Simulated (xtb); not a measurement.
# C2H8InN (SMILES CC[NH][InH2]): GFN1-xTB

What is the energy change on altering one bond length of C2H8InN at GFN1-xTB? 

The results are computed with xtb 6.7.1.

16 further runs of the same task are left out: 16 set aside as unsound or not needed.

## Step 1: The structure to begin with

The species is C2H8InN (12 atoms), meant as a singlet with charge 0. SMILES: `CC[NH][InH2]`. The shape comes from GFN2-xTB, which is rough for such elements, and wasn't checked as a minimum. This is one conformer, not always the lowest.

Bond lengths: C1–C2 1.529 Å, C2–N3 1.450 Å, N3–In4 2.051 Å, C1–H5 1.097 Å, C1–H6 1.088 Å, C1–H7 1.090 Å, C2–H8 1.098 Å, C2–H9 1.098 Å, N3–H10 1.017 Å, In4–H11 1.723 Å, In4–H12 1.720 Å. Some angles: C1–C2–N3 113.8°, C2–N3–In4 116.9°, C1–C2–H8 109.1°, C1–C2–H9 109.2°, N3–C2–H8 107.6°, N3–C2–H9 109.2°, C2–C1–H5 109.4°, C2–C1–H6 110.8°, C2–C1–H7 110.4°, C2–N3–H10 109.9°.

## Step 2: Energy and forces at GFN1-xTB

geom.xyz reads:

```xyz
12

C     -0.700870     1.321910     0.374170
C      0.633830     0.599830     0.563100
N      0.984430    -0.280820    -0.534190
In    -0.078410    -2.026810    -0.696930
H     -1.506030     0.582240     0.286450
H     -0.909770     1.973670     1.219800
H     -0.683390     1.922130    -0.535620
H      0.585510    -0.009750     1.474660
H      1.429930     1.343150     0.698550
H      1.035760     0.249320    -1.400640
H     -0.084470    -2.912440    -2.174440
H     -0.706530    -2.762430     0.725100
```

On the command line:

```sh
$ xtb geom.xyz --gfn 1 --grad > run.log
```

The program printed:

```text
* xtb version 6.7.1
[...]
          :  # basis functions                  38          :
[...]
          :  # electrons                        24          :
[...]
          :  Hamiltonian                  GFN1-xTB          :
[...]
          :  net charge                          0          :
          :  unpaired electrons                  0          :
[...]
   *** convergence criteria satisfied after 9 iterations ***
[...]
         ::                     SUMMARY                     ::
         :::::::::::::::::::::::::::::::::::::::::::::::::::::
         :: total energy             -13.235468535443 Eh    ::
         :: gradient norm              0.027198751871 Eh/a0 ::
         :: HOMO-LUMO gap              4.709291864450 eV    ::
         ::.................................................::
         :: SCC energy               -13.367275973997 Eh    ::
         :: -> electrostatic           0.027991168300 Eh    ::
         :: repulsion energy           0.135421465712 Eh    ::
         :: dispersion energy         -0.003614027157 Eh    ::
         :: halogen bond corr.         0.000000000000 Eh    ::
         :: add. restraining           0.000000000000 Eh    ::
         :: total charge              -0.000000000000 e     ::
         :::::::::::::::::::::::::::::::::::::::::::::::::::::
[...]
        12        2.0000           -0.3529802              -9.6051 (HOMO)
        13                         -0.1799169              -4.8958 (LUMO)
[...]
     #   Z sym  total        # sym  WBO       # sym  WBO       # sym  WBO
 ---------------------------------------------------------------------------
     1   6 C    3.996 --     2 C    1.006     6 H    0.991     7 H    0.990
                             5 H    0.977
     2   6 C    3.985 --     1 C    1.006     3 N    1.002     9 H    0.982
                             8 H    0.979
     3   7 N    3.074 --     2 C    1.002    10 H    0.946     4 In   0.822
                            11 H    0.116    12 H    0.116
     4  49 In   2.325 --     3 N    0.822    12 H    0.742    11 H    0.737
     5   1 H    1.015 --     1 C    0.977
     6   1 H    1.008 --     1 C    0.991
     7   1 H    1.011 --     1 C    0.990
     8   1 H    1.012 --     2 C    0.979
     9   1 H    1.015 --     2 C    0.982
    10   1 H    0.974 --     3 N    0.946
[...]
          | TOTAL ENERGY              -13.235468535443 Eh   |
          | GRADIENT NORM               0.027198751871 Eh/α |
          | HOMO-LUMO GAP               4.709291864450 eV   |
           -------------------------------------------------
[...]
```

Standard error:

```text
normal termination of xtb
```

It took 0.053 s on 1 thread of Intel Xeon Platinum 8375C at 2.90GHz (Ice Lake), shared host.

## Step 3: The distorted shape

struc.tmol reads:

```
$coord
     -1.350880168819      1.590599486633      2.082553778383  c
      1.171337289719      0.226066046563      2.439579735108  c
      1.833875269012     -1.438121265089      0.366002155818  n
     -0.174601245285     -4.737564181424      0.058468126296  in
     -2.872412055323      0.192825764031      1.916787002730  h
     -1.745643956254      2.822247385619      3.680562881150  h
     -1.291419936308      3.632299275927     -1.012175106872  h
      1.080025723377     -0.925873204487      4.162178481272  h
      2.675748257533      1.630737269520      2.695543138689  h
      1.930874910989     -0.436301857380     -1.271351044864  h
     -0.186052985600     -6.411162329176     -2.733621120100  h
     -1.361576018685     -6.127684513221      2.745715367298  h
$end
```

On the command line:

```sh
$ xtb --gfn 1 --grad -- struc.tmol | tee xtb.out
```

The program printed:

```text
* xtb version 6.7.1
[...]
          :  # basis functions                  38          :
[...]
          :  # electrons                        24          :
[...]
          :  Hamiltonian                  GFN1-xTB          :
[...]
          :  net charge                          0          :
          :  unpaired electrons                  0          :
[...]
   *** convergence criteria satisfied after 10 iterations ***
[...]
         ::                     SUMMARY                     ::
         :::::::::::::::::::::::::::::::::::::::::::::::::::::
         :: total energy             -13.111940578015 Eh    ::
         :: gradient norm              0.088938516395 Eh/a0 ::
         :: HOMO-LUMO gap              1.737618721094 eV    ::
         ::.................................................::
         :: SCC energy               -13.226892964520 Eh    ::
         :: -> electrostatic           0.028054113788 Eh    ::
         :: repulsion energy           0.118866978342 Eh    ::
         :: dispersion energy         -0.003914591837 Eh    ::
         :: halogen bond corr.         0.000000000000 Eh    ::
         :: add. restraining           0.000000000000 Eh    ::
         :: total charge              -0.000000000000 e     ::
         :::::::::::::::::::::::::::::::::::::::::::::::::::::
[...]
        12        2.0000           -0.3568533              -9.7105 (HOMO)
        13                         -0.2929970              -7.9729 (LUMO)
[...]
     #   Z sym  total        # sym  WBO       # sym  WBO       # sym  WBO
 ---------------------------------------------------------------------------
     1   6 c    3.966 --     2 c    1.023     6 h    0.997     5 h    0.983
                             7 h    0.876
     2   6 c    3.986 --     1 c    1.023     3 n    1.007     9 h    0.982
                             8 h    0.950
     3   7 n    3.067 --     2 c    1.007    10 h    0.941     4 in   0.811
                            11 h    0.115    12 h    0.114
     4  49 in   2.381 --     3 n    0.811    12 h    0.742    11 h    0.737
     5   1 h    1.027 --     1 c    0.983
     6   1 h    1.021 --     1 c    0.997
     7   1 h    0.995 --     1 c    0.876
     8   1 h    1.011 --     2 c    0.950
     9   1 h    1.020 --     2 c    0.982
    10   1 h    0.977 --     3 n    0.941
[...]
          | TOTAL ENERGY              -13.111940578015 Eh   |
          | GRADIENT NORM               0.088938516395 Eh/α |
          | HOMO-LUMO GAP               1.737618721094 eV   |
           -------------------------------------------------
[...]
```

Standard error:

```text
normal termination of xtb
```

Run time: 0.055 s. Hardware: 1 thread of Intel Xeon Platinum 8375C at 2.90GHz (Ice Lake), shared host.

## Step 4: Outcome

At GFN1-xTB:

| quantity | value |
| --- | --- |
| first shape: total energy | -13.23547 Eh |
| first shape: dipole moment | 1.59 D |
| first shape: HOMO energy | -9.61 eV |
| first shape: LUMO energy | -4.90 eV |
| first shape: HOMO–LUMO gap | 4.71 eV |
| first shape: dispersion energy | -9.49 kJ/mol |
| first shape: largest force on an atom | 1.176 eV/Å |
| distorted shape: total energy | -13.11194 Eh |
| distorted shape: dipole moment | 1.21 D |
| distorted shape: HOMO energy | -9.71 eV |
| distorted shape: LUMO energy | -7.97 eV |
| distorted shape: HOMO–LUMO gap | 1.74 eV |
| distorted shape: dispersion energy | -10.28 kJ/mol |
| distorted shape: largest force on an atom | 3.742 eV/Å |
| energy change with the C1–H7 bond stretched from 1.090 to 1.962 Å | 3.361 eV |

With the C1–H7 bond stretched from 1.090 to 1.962 Å the energy rises by 3.36 eV (78 kcal/mol). The first shape isn't relaxed at this level, so the change isn't measured from a minimum. The largest force (first shape) is 1.18 eV/Å: the shape isn't a stationary point for this species at this level.
